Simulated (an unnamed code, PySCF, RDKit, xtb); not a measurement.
# AlH3S3: which of the isomers drawn lies lowest?, part 2 of 2

Which of a sample of isomers of AlH3S3 is the most stable in the gas at 298.15 K, and what are its properties? The sample is small against all isomers, and the most stable one of this formula need not be in it. One structure proposed beforehand is put among the starts (marked given), to see whether the search confirms or beats it.

xtb, the unnamed code and PySCF; isolated molecules.

**12. Free energies and the winner**

Energies in kcal/mol from c347a; G adds the thermal terms to the CCSD(T)/def2-SVP + MP2/def2-TZVPP - MP2/def2-SVP energy. The columns left of the relaxed level are at the tight-binding geometries.

```
label                SMILES     spin  GFN2-xTB  HF/STO-3G  r2SCAN-D4/def2-SVP  PBE0-D4/def2-SVP  HF/def2-SVP  MP2/def2-SVP  CCSD(T)/def2-SVP + MP2/def2-TZVPP - MP2/def2-SVP     G  share at equilibrium     T1
c347a    [SH][Al]([SH])[SH]  singlet       0.0        0.0                 0.0               0.0          0.0           0.0                                               0.0   0.0               100.0 %  0.011
c432a  [SH][AlH]1[S][SH]1 ‡  singlet      14.5       33.0                41.8              34.9         40.7          38.4                                              34.0  34.8               < 0.1 %  0.012
c432b  [SH][AlH]1[S][SH]1 ‡  singlet      12.8       30.3                38.4              35.2         40.8          38.5                                              34.2  35.0               < 0.1 %  0.012
```

‡ marks the bonded skeleton alone, with all bonds drawn single: no Lewis structure was assigned that passes a check against the bond lengths.

Lowest found: c347a, `[SH][Al]([SH])[SH]`, a singlet of point group C1. Bond lengths: Al1–S2 2.182 Å, Al1–S3 2.186 Å, Al1–S4 2.178 Å, S2–H5 1.352 Å, S3–H6 1.352 Å, S4–H7 1.352 Å. Angles: S2–Al1–S3 123.9°, S2–Al1–S4 116.8°, S3–Al1–S4 119.3°, Al1–S2–H5 94.3°, Al1–S3–H6 94.6°, Al1–S4–H7 93.4°.

```xyz
7

Al   -0.0682   -0.0237   -0.3412
S    -2.2034    0.2389    0.0256
S     1.4611    0.1131    1.2149
S     0.5311   -0.4444   -2.3922
H    -2.0306    0.7859    1.2494
H     0.5799    0.0476    2.2376
H     1.7914   -0.7855   -2.0397
```

**13. Density, orbitals and dipole (PBE0/def2-TZVPD)**

Input file input.yaml:

```yaml
crystal:
  periodic: [false, false, false]
  atoms:
    - symbol: Al
      position_ang: [-0.068198, -0.023695, -0.341219]
    - symbol: S
      position_ang: [-2.203442, 0.238873, 0.025562]
    - symbol: S
      position_ang: [1.461140, 0.113121, 1.214918]
    - symbol: S
      position_ang: [0.531116, -0.444380, -2.392215]
    - symbol: H
      position_ang: [-2.030606, 0.785939, 1.249417]
    - symbol: H
      position_ang: [0.579893, 0.047647, 2.237600]
    - symbol: H
      position_ang: [1.791398, -0.785503, -2.039664]
basis:
  gaussian: {orbitals: def2-TZVPD}
hamiltonian: {xc: pbe0}
output: {forces: true, orbitals: {seedname: orbitals}}
```

Command:

```sh
$ dft run input.yaml --threads 2 --pin off --max-ram 5220MiB --events-out events.jsonl --progress --plain --runs-dir runs
```

The log of the run, cut to the lines that bear on the results:

```text
Warning: RAYON_NUM_THREADS=2 ignored (pool sized by the plan → 2); use --threads N
Functional definition: PBE0
  name "PBE0"
[...]
1392 factors; their error is unknown
[...]
mean field -39142.71281762 eV, -1438.4681641639 hartree, gradient 6.5e-5 eV, S^2 0.000000; 0 other end points of the search recorded, 0 dependent functions left out
[...]
reference -39142.71287301 eV, -1438.4681661995 hartree; 32, 32 occupied and 176, 176 virtual orbitals, 1392 factors
Total energy: -39142.71287301 eV, -1438.4681661995 hartree
Atom 0 at    -0.068198    -0.023695    -0.341219 Å, force     0.008144    -0.003034     0.066191 eV/Å
Atom 1 at    -2.203442     0.238873     0.025562 Å, force     0.032452     0.082270     0.142258 eV/Å
Atom 2 at     1.461140     0.113121     1.214918 Å, force    -0.123935    -0.018895     0.107937 eV/Å
Atom 3 at     0.531116    -0.444380    -2.392215 Å, force     0.157902    -0.048386     0.051163 eV/Å
Atom 4 at    -2.030606     0.785939     1.249417 Å, force     0.009637    -0.094104    -0.173410 eV/Å
Atom 5 at     0.579893     0.047647     2.237600 Å, force     0.098144     0.020655    -0.166776 eV/Å
Atom 6 at     1.791398    -0.785503    -2.039664 Å, force    -0.182343     0.061495    -0.027363 eV/Å
Dipole moment:     0.056541     0.018109     0.288182 e Å
```

Wall time 8.4 s (2 threads of Arm Neoverse V2, shared host); peak memory 0.63 GiB.

**14. Frequencies after a tight-binding relaxation (GFN2-xTB)**

Input file start.xyz:

```xyz
7
c347a
Al    -0.068198    -0.023695    -0.341219
S     -2.203442     0.238873     0.025562
S      1.461140     0.113121     1.214918
S      0.531116    -0.444380    -2.392215
H     -2.030606     0.785939     1.249417
H      0.579893     0.047647     2.237600
H      1.791398    -0.785503    -2.039664
```

Command:

```sh
$ xtb start.xyz --gfn 2 --ohess tight
```

The log of the run, cut to the lines that bear on the results:

```text
* xtb version 6.7.1
[...]
          :  # basis functions                  43          :
[...]
          :  # electrons                        24          :
[...]
          :  Hamiltonian                  GFN2-xTB          :
[...]
          :  net charge                          0          :
          :  unpaired electrons                  0          :
[...]
   *** convergence criteria satisfied after 14 iterations ***
[...]
   *** GEOMETRY OPTIMIZATION CONVERGED AFTER 9 ITERATIONS ***
[...]
   *** convergence criteria satisfied after 3 iterations ***
[...]
         ::                     SUMMARY                     ::
         :::::::::::::::::::::::::::::::::::::::::::::::::::::
         :: total energy             -12.433880406162 Eh    ::
         :: gradient norm              0.000104989071 Eh/a0 ::
         :: HOMO-LUMO gap              3.622330974933 eV    ::
         ::.................................................::
         :: SCC energy               -12.494384479820 Eh    ::
         :: -> isotropic ES            0.043059069602 Eh    ::
         :: -> anisotropic ES          0.001054604125 Eh    ::
         :: -> anisotropic XC          0.002179912445 Eh    ::
         :: -> dispersion             -0.005343876151 Eh    ::
         :: repulsion energy           0.060504073658 Eh    ::
         :: add. restraining           0.000000000000 Eh    ::
         :: total charge               0.000000000000 e     ::
         :::::::::::::::::::::::::::::::::::::::::::::::::::::
[...]
        12        2.0000           -0.4096307             -11.1466 (HOMO)
        13                         -0.2765123              -7.5243 (LUMO)
[...]
     #   Z          covCN         q      C6AA      α(0)
     1  13          2.519     0.396    94.655    19.972
     2  16          1.762    -0.318   154.854    20.946
     3  16          1.762    -0.347   156.217    21.038
     4  16          1.763    -0.300   154.019    20.889
     5   1          0.923     0.189     1.156     1.682
     6   1          0.923     0.184     1.182     1.700
     7   1          0.923     0.196     1.121     1.656
[...]
          | TOTAL ENERGY              -12.433880406168 Eh   |
          | TOTAL ENTHALPY            -12.399643204288 Eh   |
          | TOTAL FREE ENERGY         -12.442903904768 Eh   |
          | GRADIENT NORM               0.000104958956 Eh/α |
[...]
```

**15. Electronic excitations (TD-CAM-B3LYP/def2-SVPD)**

An in-house driver calls PySCF's response routines at TD-CAM-B3LYP/def2-SVPD; it has no typed input.

The log of the run:

```text
coarse grid: 8360 points
cycle   1  E = -1438.3522882375  dE =  1.462e-01  |g| = 3.666e-01  |ddm| = 3.000e+00
cycle   2  E = -1438.3728849221  dE = -2.060e-02  |g| = 3.143e-01  |ddm| = 1.286e+00
cycle   3  E = -1438.4046922690  dE = -3.181e-02  |g| = 2.207e-02  |ddm| = 5.920e-01
cycle   4  E = -1438.4049044868  dE = -2.122e-04  |g| = 1.132e-02  |ddm| = 5.938e-02
cycle   5  E = -1438.4049565819  dE = -5.210e-05  |g| = 2.211e-03  |ddm| = 2.785e-02
cycle   6  E = -1438.4049592553  dE = -2.673e-06  |g| = 4.136e-04  |ddm| = 5.318e-03
final grid: 63248 points
cycle   7  E = -1438.5435514631  dE = -3.359e-06  |g| = 6.020e-04  |ddm| = 1.496e-02
cycle   8  E = -1438.5435515459  dE = -8.279e-08  |g| = 2.639e-04  |ddm| = 1.910e-03
cycle   9  E = -1438.5435515654  dE = -1.951e-08  |g| = 7.739e-05  |ddm| = 6.194e-04
cycle  10  E = -1438.5435515674  dE = -2.021e-09  |g| = 1.959e-05  |ddm| = 1.598e-04
cycle  11  E = -1438.5435515676  dE = -1.580e-10  |g| = 4.904e-06  |ddm| = 3.708e-05
converged SCF energy = -1438.5435515676

Static polarisability (au): isotropic 89.811, principal 71.550 98.261 99.621

Singlet excitations
state   eV       nm        f      main configurations
  1   5.7952    213.9   0.00432   H-1->L 0.77
  2   5.8034    213.6   0.00520   H->L 0.78
  3   6.0679    204.3   0.00141   H-1->L+2 0.57, H->L+2 0.14
  4   6.0879    203.7   0.00850   H->L+2 0.48, H-1->L+1 0.14, H->L+1 0.10
  5   6.2381    198.8   0.05246   H->L+1 0.42, H-1->L+1 0.35
  6   6.3208    196.2   0.05482   H->L+1 0.32, H-1->L+1 0.29, H->L+2 0.12
  7   6.4584    192.0   0.07095   H-2->L 0.29, H-1->L+4 0.17, H->L+3 0.17
  8   6.7160    184.6   0.13061   H-2->L 0.46, H-2->L+2 0.28

Triplet excitations (Tamm-Dancoff, eV): 5.5012 5.5146 5.5713
```

The roots found:

```
excited state  energy (eV)  strength
            1        5.795    0.0043
            2        5.803    0.0052
            3        6.068    0.0014
            4        6.088    0.0085
            5        6.238    0.0525
            6        6.321    0.0548
            7        6.458    0.0709
            8        6.716    0.1306
```

**16. NMR shieldings (GIAO PBE0/pcSseg-1)**

An in-house driver calls PySCF's response routines at GIAO PBE0/pcSseg-1; it has no typed input.

The log of the run:

```text
coarse grid: 8360 points
cycle   1  E = -1438.2776916871  dE =  2.042e-01  |g| = 3.658e-01  |ddm| = 2.550e+00
cycle   2  E = -1438.2718739330  dE =  5.818e-03  |g| = 4.242e-01  |ddm| = 1.011e+00
cycle   3  E = -1438.3246485551  dE = -5.277e-02  |g| = 3.349e-02  |ddm| = 5.426e-01
cycle   4  E = -1438.3248907245  dE = -2.422e-04  |g| = 1.627e-02  |ddm| = 6.030e-02
cycle   5  E = -1438.3249768123  dE = -8.609e-05  |g| = 1.594e-03  |ddm| = 2.393e-02
cycle   6  E = -1438.3249775027  dE = -6.904e-07  |g| = 4.178e-04  |ddm| = 2.108e-03
final grid: 63248 points
cycle   7  E = -1438.3529736502  dE = -1.539e-05  |g| = 5.516e-03  |ddm| = 2.029e-02
cycle   8  E = -1438.3529732584  dE =  3.918e-07  |g| = 5.491e-03  |ddm| = 1.225e-02
cycle   9  E = -1438.3529803273  dE = -7.069e-06  |g| = 4.908e-04  |ddm| = 6.581e-03
cycle  10  E = -1438.3529804074  dE = -8.015e-08  |g| = 4.987e-05  |ddm| = 6.944e-04
cycle  11  E = -1438.3529804081  dE = -6.455e-10  |g| = 2.246e-05  |ddm| = 8.688e-05
converged SCF energy = -1438.3529804081

GIAO shielding tensors (ppm)
atom      isotropic    diamagn.    paramagn.     s11        s22        s33       span
  0 Al     326.091     797.957    -471.866    300.185    336.690    341.399     41.214
  1 S      699.667    1057.890    -358.222    635.094    677.280    786.628    151.534
  2 S      698.182    1058.638    -360.457    634.209    670.120    790.217    156.008
  3 S      707.184    1057.502    -350.318    630.857    708.346    782.349    151.492
  4 H       30.683      30.490       0.193     23.035     28.176     40.839     17.805
  5 H       30.578      30.743      -0.165     22.855     27.940     40.939     18.084
  6 H       30.302      29.623       0.679     22.494     27.963     40.449     17.955
```

Isotropic shieldings, averaged over atoms that the bond graph makes equivalent (absolute, not shifts):

```
     atoms  shielding (ppm)
       Al1            326.1
S2, S3, S4            701.7
H5, H6, H7            30.52
```

**17. The cation at the same geometry (PBE0/def2-TZVPD)**

Input file input.yaml:

```yaml
crystal:
  periodic: [false, false, false]
  atoms:
    - {symbol: Al, position_ang: [-0.068198, -0.023695, -0.341219]}
    - {symbol: S, position_ang: [-2.203442, 0.238873, 0.025562]}
    - {symbol: S, position_ang: [1.461140, 0.113121, 1.214918]}
    - {symbol: S, position_ang: [0.531116, -0.444380, -2.392215]}
    - {symbol: H, position_ang: [-2.030606, 0.785939, 1.249417]}
    - {symbol: H, position_ang: [0.579893, 0.047647, 2.237600]}
    - {symbol: H, position_ang: [1.791398, -0.785503, -2.039664]}
basis:
  gaussian:
    orbitals: def2-TZVPD
total_charge: 1
magnetization:
  spin_polarized: true
  initial_magnetization: 1
hamiltonian:
  xc: {name: PBE0}
```

Command:

```sh
$ dft run input.yaml --threads 2 --pin off --max-ram 5220MiB --events-out events.jsonl --progress --plain --runs-dir runs
```

The log of the run:

```text
Warning: RAYON_NUM_THREADS=2 ignored (pool sized by the plan → 2); use --threads N
[... 2 set-up lines as earlier in the session ...]
  parameter a = 0.25
  parameter kappa = 0.804
  parameter beta = 0.06672455060314922
  exchange = (1 - a)*pbe_x(kappa = kappa, mu = beta*pi^2/3) + a*exact_x
  correlation = pbe_c(beta = beta)
1392 factors; their error is unknown
mean field evaluation 1: about -39130.3998 eV, gradient 2.2e1 eV
mean field evaluation 2: about -39127.2862 eV, gradient 2.9e1 eV
mean field evaluation 4: about -39132.8750 eV, gradient 3.8e0 eV
mean field evaluation 8: about -39133.0037 eV, gradient 1.5e-1 eV
mean field evaluation 16: about -39133.0972 eV, gradient 7.0e-3 eV
mean field evaluation 32: about -39133.0972 eV, gradient 4.3e-6 eV
mean field evaluation 64: about -39133.0697 eV, gradient 1.8e0 eV
mean field -39133.09723672 eV, -1438.1147980835 hartree, gradient 4.3e-6 eV, S^2 0.761020; 7 other end points of the search recorded, 0 dependent functions left out
reference -39133.09727937 eV, -1438.1147996508 hartree; 32, 31 occupied and 176, 177 virtual orbitals, 1392 factors
Total energy: -39133.09727937 eV, -1438.1147996508 hartree
```

Run time: 53 s. Hardware: 2 threads of Arm Neoverse V2, shared host; peak memory 0.84 GiB.

Difference from the parent: 9.62 eV.

**18. The anion at the same geometry (PBE0/def2-TZVPD)**

Changes to input.yaml since step 17:

```diff
@@ -11,9 +11,6 @@
 basis:
-  gaussian:
-    orbitals: def2-TZVPD
-total_charge: 1
-magnetization:
-  spin_polarized: true
-  initial_magnetization: 1
-hamiltonian:
-  xc: {name: PBE0}
+  gaussian: {orbitals: def2-TZVPD}
+total_charge: -1
+magnetization: {spin_polarized: true, initial_magnetization: 1}
+hamiltonian: {xc: {name: PBE0}}
+scf: {lower_state_search: off}
```

Command:

```sh
$ dft run input.yaml --threads 2 --pin off --max-ram 5220MiB --events-out events.jsonl --progress --plain --runs-dir runs
```

The log of the run, cut to the lines that bear on the results:

```text
Warning: RAYON_NUM_THREADS=2 ignored (pool sized by the plan → 2); use --threads N
[... 2 set-up lines as earlier in the session ...]
[...]
1392 factors; their error is unknown
[...]
mean field -39142.66805761 eV, -1438.4665192639 hartree, gradient 8.2e-6 eV, S^2 0.751357; 0 other end points of the search recorded, 0 dependent functions left out
reference -39142.66808792 eV, -1438.4665203778 hartree; 33, 32 occupied and 175, 176 virtual orbitals, 1392 factors
Total energy: -39142.66808792 eV, -1438.4665203778 hartree
Checks for a lower state left out: stability, starts, cluster_reference, orbital_swaps, neighbouring_geometries, increment
```

Run time: 9.9 s. Hardware: 2 threads of Arm Neoverse V2, shared host; peak memory 0.7 GiB.

Parent less the species with the added electron: -0.04 eV. The extra electron isn't bound at this geometry, so the number measures the basis, not the molecule.

**19. The triplet at the same geometry (PBE0/def2-TZVPD)**

Input file input.yaml:

```yaml
basis:
  gaussian: {orbitals: def2-TZVPD}
crystal:
  periodic: [false, false, false]
  atoms:
    - symbol: Al
      position_ang: [-0.068198, -0.023695, -0.341219]
    - symbol: S
      position_ang: [-2.203442, 0.238873, 0.025562]
    - symbol: S
      position_ang: [1.461140, 0.113121, 1.214918]
    - symbol: S
      position_ang: [0.531116, -0.444380, -2.392215]
    - symbol: H
      position_ang: [-2.030606, 0.785939, 1.249417]
    - symbol: H
      position_ang: [0.579893, 0.047647, 2.237600]
    - symbol: H
      position_ang: [1.791398, -0.785503, -2.039664]
magnetization: {spin_polarized: true, initial_magnetization: 2}
hamiltonian: {xc: {name: PBE0}}
```

Command:

```sh
$ dft run input.yaml --threads 2 --pin off --max-ram 5220MiB --events-out events.jsonl --progress --plain --runs-dir runs
```

The log of the run, cut to the lines that bear on the results:

```text
Warning: RAYON_NUM_THREADS=2 ignored (pool sized by the plan → 2); use --threads N
[... 2 set-up lines as earlier in the session ...]
[...]
1392 factors; their error is unknown
[...]
mean field -39137.41318398 eV, -1438.2734062198 hartree, gradient 5.9e-6 eV, S^2 2.009066; 20 other end points of the search recorded, 0 dependent functions left out
reference -39137.41323793 eV, -1438.2734082023 hartree; 33, 31 occupied and 175, 177 virtual orbitals, 1392 factors
Total energy: -39137.41323793 eV, -1438.2734082023 hartree
```

It took 4 min on 2 threads of Arm Neoverse V2, shared host; peak memory 1.2 GiB.

It lies 5.30 eV above the singlet.

**20. Stability of the closed-shell solution (PBE0/def2-SVP)**

Input file mol.xyz:

```xyz
7
AlH3S3
Al    -0.068198    -0.023695    -0.341219
S     -2.203442     0.238873     0.025562
S      1.461140     0.113121     1.214918
S      0.531116    -0.444380    -2.392215
H     -2.030606     0.785939     1.249417
H      0.579893     0.047647     2.237600
H      1.791398    -0.785503    -2.039664
```

Input file job.py:

```python
from pyscf import gto, dft

molecule = gto.M(
    atom='mol.xyz',
    verbose=3,
    basis='def2-svp',
    max_memory=3720,
)

mf = dft.RKS(molecule, xc='pbe0')
mf = mf.density_fit(auxbasis='def2-universal-jkfit')
mf.grids.level = 3
mf.max_cycle = 100
mf.kernel()
if not mf.converged:
    mf = mf.newton().run(mf.mo_coeff, mf.mo_occ)

e_tot = mf.e_tot
print('Final energy', e_tot)
mo_i, mo_e, stable_i, stable_e = mf.stability(internal=True, external=True, return_status=True)
print('stable: internal', stable_i, 'external', stable_e)
```

Command:

```sh
$ OMP_NUM_THREADS=2 python job.py
```

The log of the run:

```text
converged SCF energy = -1437.96481473359
Final energy -1437.9648147335934
<class 'pyscf.df.df_jk.DFRKS'> wavefunction is stable in the internal stability analysis
<class 'pyscf.df.df_jk.DFRKS'> wavefunction is stable in the real -> complex stability analysis
<class 'pyscf.df.df_jk.DFRKS'> wavefunction is stable in the RHF/RKS -> UHF/UKS stability analysis
stable: internal True external True
```

**21. Results**

What follows sums up all 2 parts.

```
                                                   quantity                                                                  value
                                     lowest structure found                                        [SH][Al]([SH])[SH], singlet, C1
                                              next finalist               [SH][AlH]1[S][SH]1 ‡, singlet, 34.8 kcal/mol higher in G
                  share at equilibrium, among the finalists                                                                100.0 %
                                                     funnel  7 starts, 5 minima at GFN2-xTB, 7 screening runs, 3 relaxed, 3 ranked
harmonic wavenumbers, lowest and highest (PBE0-D4/def2-SVP)                                                      114 and 2717 cm⁻¹
                        rotational constants, same geometry                                          0.07167, 0.06902, 0.0352 cm⁻¹
                            dipole moment (PBE0/def2-TZVPD)                                                                 1.41 D
                              HOMO energy (PBE0/def2-TZVPD)                                                               -7.78 eV
                              LUMO energy (PBE0/def2-TZVPD)                                                               -1.02 eV
                            HOMO–LUMO gap (PBE0/def2-TZVPD)                                                                6.76 eV
                 lowest excitation (TD-CAM-B3LYP/def2-SVPD)                                                    5.80 eV (f = 0.004)
        lowest triplet excitation, same level, Tamm-Dancoff                                                                5.50 eV
                                 vertical ionisation energy                                                                9.62 eV
                                 vertical electron affinity                     -0.04 eV (unbound: the value depends on the basis)
                              vertical triplet less singlet                                                               +5.30 eV
```

**Reading.** The search ends on `[SH][Al]([SH])[SH]`. The margin of 34.8 kcal/mol over the next finalist is beyond the usual error of the last level; it says nothing of structures that weren't ranked. GFN2-xTB, HF/STO-3G, r2SCAN-D4/def2-SVP, PBE0-D4/def2-SVP, HF/def2-SVP and MP2/def2-SVP already put its bonding pattern lowest among the structures in one piece. The structure proposed beforehand is the winner. The search is not exhaustive (a finite list of starts, one conformer a finalist), so a lower isomer can't be ruled out. Only 3 drawn patterns were tried, so whole families of isomers are missing, and the result ranks this sample alone.

‡ marks the bonded skeleton alone, with all bonds drawn single: no Lewis structure was assigned that passes a check against the bond lengths.
